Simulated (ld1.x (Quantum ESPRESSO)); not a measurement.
**Rb, TM: a sweep of the radius of the f waves**

Aim: generate and test one potential in full, then change the radius of the f waves and see what happens to hardness, ghosts and transferability.

The numbers are computed with ld1.x (Quantum ESPRESSO) 7.5 (PBEsol, scalar-relativistic, spin-unpolarised reference atom).

3 further runs of the same task are left out: 3 that didn't finish.

## Step 1: Starting point

The settings as typed:

* element: rubidium (Rb, Z = 37)
* type: norm-conserving Troullier–Martins (Kleinman–Bylander form)
* frozen core: [Ar] 3d10
* valence charge: 9
* reference configuration: 4s2 4p6 5s0.75 5p0.25
* partial waves: 4s (bound): rc 1.65 bohr; 4p (bound): rc 1.55 bohr; 4d channel at 0.2 Ry: rc 1.60 bohr; 4f channel at 0.2 Ry: rc 1.75 bohr
* occupied shells without a wave: 5p, 5s
* local potential: all-electron potential smoothed inside 1.35 bohr (lloc = -2)
* core correction: a·sin(br)/r model core, default radius (core density twice the valence density)

The nodes and maxima of the atom's own shells, from an earlier all-electron run, set the scale for the radii.

All-electron outer shells of the reference configuration (PBEsol, scalar-relativistic, ld1.x):

```csv
shell,level (eV),outermost node (bohr),outermost maximum (bohr)
3d,-104.37,–,0.39
4s,-32.28,0.62,1.25
4p,-16.35,0.64,1.42
5s,-2.40,1.79,4.38
5p,-0.91,2.20,6.21
4d,-0.15,0.70,6.70
```

## Step 2: The first potential

Rb.in reads:

```
 &input
   title='Rb', zed=37., rel=1, dft='PBESOL', iswitch=3,
   config='[Kr] 4d-2 4f-2 5s0.75 5p0.25',
   nld=4, rlderiv=1.90, eminld=-4.0, emaxld=5.0, deld=0.02
 /
 &inputp
   pseudotype=2, tm=.true., lloc=-2, rcloc=1.35,
   nlcc=.true.,
   file_pseudopw='Rb.UPF', file_wfcaegen='ae.wfc', file_wfcncgen='nc.wfc', file_beta='beta', file_chi='chi'
 /
4
4S  1  0   2.00   0.00  1.65  1.65  0.0
4P  2  1   6.00   0.00  1.55  1.55  0.0
4D  3  2  -2.00   0.20  1.60  1.60  0.0
4F  4  3  -2.00   0.20  1.75  1.75  0.0
 &test
   configts(1)='4s2 4p6 5s0.75 5p0.25'
 /
```

Launch:

```
$ ld1.x < Rb.in > Rb.out
```

Output in Rb.out (without the banner and most projector matrices):

```text
     Program LD1 v.7.5
     --------------------------- All-electron run ----------------------------

     Rb
     scalar relativistic calculation

     atomic number is 37.00
     dft =PBESOL   lsd =0 sic =0 latt =0  beta=0.20 tr2=1.0E-14
     Exchange-correlation= PBESOL
                           (   1   4  10   8   0   0   0)
     mesh =1219 r(mesh) = 100.89517 a.u. xmin = -7.00 dx = 0.01250
     1 Ry =  13.60569312 eV, c = 137.03599908

     n l     nl                  e(Ry)          e(Ha)          e(eV)
     1 0     1S 1( 2.00)     -1104.2040      -552.1020    -15023.4601
     2 0     2S 1( 2.00)      -147.5332       -73.7666     -2007.2908
     2 1     2P 1( 6.00)      -130.8212       -65.4106     -1779.9125
     3 0     3S 1( 2.00)       -21.8978       -10.9489      -297.9346
     3 1     3P 1( 6.00)       -16.5396        -8.2698      -225.0334
     4 0     4S 1( 2.00)        -2.3728        -1.1864       -32.2841
     4 1     4P 1( 6.00)        -1.2017        -0.6008       -16.3497
     3 2     3D 1(10.00)        -7.6710        -3.8355      -104.3698
     5 0     5S 1( 0.75)        -0.1762        -0.0881        -2.3976
     5 1     5P 1( 0.25)        -0.0671        -0.0335        -0.9124

     final scf error:  8.2E-15 reached in  35 iterations

     Etot =   -5958.661528 Ry,   -2979.330764 Ha,  -81071.720177 eV

     Ekin =    6102.116851 Ry,    3051.058425 Ha,   83023.529272 eV
     Encl =  -14363.418431 Ry,   -7181.709215 Ha, -195424.263364 eV
     Eh   =    2500.187223 Ry,    1250.093612 Ha,   34016.780111 eV
     Exc  =    -197.547172 Ry,     -98.773586 Ha,   -2687.766195 eV

     normalization and overlap integrals

     s(1S/1S) =  1.000000  <r> =   0.0403  <r2> =    0.0022  r(max) =   0.0264
     s(2S/2S) =  1.000000  <r> =   0.1779  <r2> =    0.0373  r(max) =   0.1498
     s(2P/2P) =  1.000000  <r> =   0.1552  <r2> =    0.0294  r(max) =   0.1196
     s(3S/3S) =  1.000000  <r> =   0.5110  <r2> =    0.2999  r(max) =   0.4500
     s(3P/3P) =  1.000000  <r> =   0.5191  <r2> =    0.3150  r(max) =   0.4444
     s(4S/4S) =  1.000000  <r> =   1.4548  <r2> =    2.4151  r(max) =   1.2543
     s(4P/4P) =  1.000000  <r> =   1.7236  <r2> =    3.4510  r(max) =   1.4213
     s(3D/3D) =  1.000000  <r> =   0.5255  <r2> =    0.3385  r(max) =   0.3922
     s(5S/5S) =  1.000000  <r> =   5.2485  <r2> =   31.6743  r(max) =   4.3780
     s(5P/5P) =  1.000000  <r> =   7.5021  <r2> =   64.9226  r(max) =   6.2126

     ------------------------ End of All-electron run ------------------------

     --------------------- Generating NC pseudopotential ---------------------

      Generating local potential from pseudized AE potential:
      Matching radius rcloc =   1.3500
      Enforcing V''(0)=0 (lloc=-2)

      Local pseudo, rcloc= 1.335 Estimated cut-off energy=    17.33 Ry

      Computing core charge for nlcc:

       r > 0.93 : true rho core
       r < 0.93 : rho core = a sin(br)/r    a=  13.90  b=   2.90

      Integrated core pseudo-charge :   6.71

      Wfc   4S  rcut= 1.631  Using Troullier-Martins method

      Wfc   4P  rcut= 1.551  Using Troullier-Martins method

      Wfc   4D  rcut= 1.591  Using Troullier-Martins method

      Wfc   4F  rcut= 1.758  Using Troullier-Martins method

     ------------------- End of pseudopotential generation -------------------

     [... the all-electron block is printed once more ...]


     Computing logarithmic derivative in   1.90666
     Computing logarithmic derivative in   1.90666
     Computing the partial wave expansion
     R is outside the sphere for l=    0 j= 0.00
     R is outside the sphere for l=    1 j= 0.00
     R is outside the sphere for l=    2 j= 0.00
     R is outside the sphere for l=    3 j= 0.00

     ---------------------- Testing the pseudopotential ----------------------

     Rb
     scalar relativistic calculation

     atomic number is 37.00   valence charge is  9.00
     dft =PBESOL   lsd =0 sic =0 latt =0  beta=0.20 tr2=1.0E-14
     mesh =1219 r(mesh) = 100.89517 xmin = -7.00 dx = 0.01250

     n l     nl             e AE (Ry)        e PS (Ry)    De AE-PS (Ry)
     1 0     4S   1( 2.00)       -2.37284       -2.37285        0.00001
     2 1     4P   1( 6.00)       -1.20168       -1.20169        0.00001
     2 0     5S   1( 0.75)       -0.17622       -0.17892        0.00269
     3 1     5P   1( 0.25)       -0.06706       -0.06721        0.00015

     eps = 2.7E-15  iter = 12

     Etot =   -5958.661528 Ry,   -2979.330764 Ha,  -81071.720177 eV
     Etotps =   -58.765214 Ry,     -29.382607 Ha,    -799.541474 eV

     Ekin =      14.174816 Ry,       7.087408 Ha,     192.858200 eV
     Encl =     -99.226085 Ry,     -49.613042 Ha,   -1350.039662 eV
     Ehrt =      38.270719 Ry,      19.135359 Ha,     520.699656 eV
     Ecxc =     -18.810534 Ry,      -9.405267 Ha,    -255.930354 eV
     (Ecc =     -10.201391 Ry,      -5.100696 Ha,    -138.796995 eV)
     Epseu=       6.825870 Ry,       3.412935 Ha,      92.870687 eV

     ---------------------- End of pseudopotential test ----------------------
```

Run time: 1.7 s. Hardware: 1 thread, shared host. (Generation and the later configuration tests together.)

Partial waves on a coarse radial grid (AE all-electron, PS pseudo):

```csv
r (bohr),4p AE,4p PS
0.088,0.2523,0.0057
0.175,0.0467,0.0224
0.262,-0.2534,0.0503
0.350,-0.3976,0.0900
0.438,-0.3726,0.1410
0.525,-0.2421,0.2026
0.612,-0.0631,0.2743
0.700,0.1281,0.3558
0.788,0.3068,0.4433
0.875,0.4597,0.5317
0.962,0.5850,0.6169
1.050,0.6834,0.6942
1.138,0.7554,0.7574
1.225,0.8032,0.8030
1.312,0.8312,0.8309
1.400,0.8427,0.8426
1.487,0.8405,0.8405
1.575,0.8276,0.8276
1.662,0.8065,0.8065
1.750,0.7790,0.7790
1.838,0.7470,0.7470
1.925,0.7124,0.7124
2.012,0.6760,0.6760
2.100,0.6382,0.6382
2.188,0.6003,0.6003
2.275,0.5631,0.5631
```

## Step 3: Configuration tests

Rb.test.in reads:

```
 &input
   title='Rb', zed=37., rel=1, dft='PBESOL', iswitch=2,
   config='[Kr] 4d-2 4f-2 5s0.75 5p0.25'
 /
 &test
   file_pseudo='Rb.UPF', nconf=7,
   configts(1)='4s2 4p6 5s0.75 5p0.25',
   configts(2)='4s2 4p6 5s1 5p0',
   configts(3)='4s2 4p6 5s0 5p0',
   configts(4)='4s2 4p6 5s0.5 5p0',
   configts(5)='4s2 4p6 5s0 5p1',
   configts(6)='4s1 4p6 5s1 5p0',
   configts(7)='4s2 4p5 5s1 5p0'
 /
```

Launch:

```
$ ld1.x < Rb.test.in > Rb.test.out
```

Rb.test.out, the pseudopotential blocks:

```text
     ---------------------- Testing the pseudopotential ----------------------

     Rb
     scalar relativistic calculation

     atomic number is 37.00   valence charge is  9.00
     dft =PBESOL   lsd =0 sic =0 latt =0  beta=0.20 tr2=1.0E-14
     mesh =1219 r(mesh) = 100.89517 xmin = -7.00 dx = 0.01250

     n l     nl             e AE (Ry)        e PS (Ry)    De AE-PS (Ry)
     1 0     4S   1( 2.00)       -2.37284       -2.37285        0.00001
     2 1     4P   1( 6.00)       -1.20168       -1.20169        0.00001
     2 0     5S   1( 0.75)       -0.17622       -0.17892        0.00269
     3 1     5P   1( 0.25)       -0.06706       -0.06721        0.00015

     eps = 2.7E-15  iter = 12

     Etot =   -5958.661528 Ry,   -2979.330764 Ha,  -81071.720177 eV
     Etotps =   -58.765214 Ry,     -29.382607 Ha,    -799.541474 eV

     Ekin =      14.174816 Ry,       7.087408 Ha,     192.858200 eV
     Encl =     -99.226085 Ry,     -49.613043 Ha,   -1350.039663 eV
     Ehrt =      38.270719 Ry,      19.135359 Ha,     520.699656 eV
     Ecxc =     -18.810534 Ry,      -9.405267 Ha,    -255.930354 eV
     (Ecc =     -10.201391 Ry,      -5.100696 Ha,    -138.796995 eV)
     Epseu=       6.825870 Ry,       3.412935 Ha,      92.870687 eV

     ---------------------- End of pseudopotential test ----------------------

     ---------------------- Testing the pseudopotential ----------------------

     Rb
     [...]
     n l     nl             e AE (Ry)        e PS (Ry)    De AE-PS (Ry)
     1 0     4S   1( 2.00)       -2.34501       -2.34634        0.00132
     2 1     4P   1( 6.00)       -1.17438       -1.17573        0.00135
     2 0     5S   1( 1.00)       -0.16333       -0.16610        0.00277
     3 1     5P   1( 0.00)       -0.05418       -0.01625       -0.03793  !

     eps = 5.9E-15  iter = 19

     Etot =   -5958.688803 Ry,   -2979.344401 Ha,  -81072.091264 eV
     Etotps =   -58.792819 Ry,     -29.396409 Ha,    -799.917052 eV
     dEtot_ae =      -0.027274 Ry
     dEtot_ps =      -0.027605 Ry,   Delta E=       0.000330 Ry

     [...]
     ---------------------- End of pseudopotential test ----------------------

     ---------------------- Testing the pseudopotential ----------------------

     Rb
     [...]
     n l     nl             e AE (Ry)        e PS (Ry)    De AE-PS (Ry)
     1 0     4S   1( 2.00)       -2.76499       -2.77153        0.00654  !
     2 1     4P   1( 6.00)       -1.59061       -1.59699        0.00638  !
     2 0     5S   1( 0.00)       -0.43469       -0.47508        0.04040  !
     3 1     5P   1( 0.00)       -0.25811       -0.07743       -0.18068  !

     eps = 6.3E-15  iter =  8

     Etot =   -5958.389741 Ry,   -2979.194870 Ha,  -81068.022321 eV
     Etotps =   -58.476098 Ry,     -29.238049 Ha,    -795.607847 eV
     dEtot_ae =       0.271787 Ry
     dEtot_ps =       0.289116 Ry,   Delta E=      -0.017329 Ry

     [...]
     ---------------------- End of pseudopotential test ----------------------

     ---------------------- Testing the pseudopotential ----------------------

     Rb
     [...]
     n l     nl             e AE (Ry)        e PS (Ry)    De AE-PS (Ry)
     1 0     4S   1( 2.00)       -2.54021       -2.54562        0.00540  !
     2 1     4P   1( 6.00)       -1.36837       -1.37354        0.00517  !
     2 0     5S   1( 0.50)       -0.29712       -0.31481        0.01769  !
     3 1     5P   1( 0.00)       -0.16081       -0.04824       -0.11257  !

     eps = 8.4E-15  iter = 11

     Etot =   -5958.574056 Ry,   -2979.287028 Ha,  -81070.530057 eV
     Etotps =   -58.673219 Ry,     -29.336610 Ha,    -798.289816 eV
     dEtot_ae =       0.087472 Ry
     dEtot_ps =       0.091995 Ry,   Delta E=      -0.004523 Ry

     [...]
     ---------------------- End of pseudopotential test ----------------------

     ---------------------- Testing the pseudopotential ----------------------

     Rb
     [...]
     n l     nl             e AE (Ry)        e PS (Ry)    De AE-PS (Ry)
     1 0     4S   1( 2.00)       -2.45284       -2.44963       -0.00322
     2 1     4P   1( 6.00)       -1.27989       -1.27652       -0.00336
     2 0     5S   1( 0.00)       -0.20920       -0.21298        0.00378
     3 1     5P   1( 1.00)       -0.09748       -0.09354       -0.00394

     eps = 1.3E-15  iter = 12

     Etot =   -5958.579114 Ry,   -2979.289557 Ha,  -81070.598870 eV
     Etotps =   -58.678567 Ry,     -29.339283 Ha,    -798.362570 eV
     dEtot_ae =       0.082415 Ry
     dEtot_ps =       0.086648 Ry,   Delta E=      -0.004233 Ry

     [...]
     ---------------------- End of pseudopotential test ----------------------

     ---------------------- Testing the pseudopotential ----------------------

     Rb
     [...]
     n l     nl             e AE (Ry)        e PS (Ry)    De AE-PS (Ry)
     1 0     4S   1( 1.00)       -3.22497       -3.22364       -0.00133
     2 1     4P   1( 6.00)       -2.00089       -1.99844       -0.00245
     2 0     5S   1( 1.00)       -0.59808       -0.60875        0.01067  !
     3 1     5P   1( 0.00)       -0.38965       -0.39845        0.00880  !

     eps = 3.0E-15  iter = 17

     Etot =   -5955.915003 Ry,   -2977.957501 Ha,  -81034.351792 eV
     Etotps =   -56.017728 Ry,     -28.008864 Ha,    -762.160020 eV
     dEtot_ae =       2.746526 Ry
     dEtot_ps =       2.747486 Ry,   Delta E=      -0.000961 Ry

     [...]
     ---------------------- End of pseudopotential test ----------------------

     ---------------------- Testing the pseudopotential ----------------------

     Rb
     [...]
     n l     nl             e AE (Ry)        e PS (Ry)    De AE-PS (Ry)
     1 0     4S   1( 2.00)       -3.17124       -3.16883       -0.00242
     2 1     4P   1( 5.00)       -1.95658       -1.95499       -0.00159
     2 0     5S   1( 1.00)       -0.59324       -0.60275        0.00951  !
     3 1     5P   1( 0.00)       -0.38784       -0.39643        0.00859  !

     eps = 8.9E-15  iter = 19

     Etot =   -5957.134359 Ry,   -2978.567179 Ha,  -81050.941976 eV
     Etotps =   -57.237259 Ry,     -28.618629 Ha,    -778.752575 eV
     dEtot_ae =       1.527170 Ry
     dEtot_ps =       1.527956 Ry,   Delta E=      -0.000786 Ry

     [...]
     ---------------------- End of pseudopotential test ----------------------
```

Excitation and ionisation energies from 4s2 4p6 5s0.75 5p0.25, with the error of the potential.

| valence configuration | charge | ΔE all-electron (eV) | error AE − PS (meV) |
| --- | --- | --- | --- |
| 4s2 4p6 5s1 5p0 | 0 | -0.371 | +4.5 |
| 4s2 4p6 5s0 5p0 | +1 | 3.698 | -236 |
| 4s2 4p6 5s0.5 5p0 | +0.5 | 1.190 | -62 |
| 4s2 4p6 5s0 5p1 | 0 | 1.121 | -58 |
| 4s1 4p6 5s1 5p0 | +1 | 37.368 | -13 |
| 4s2 4p5 5s1 5p0 | +1 | 20.778 | -11 |

(Part 1 of 2 ends here.)
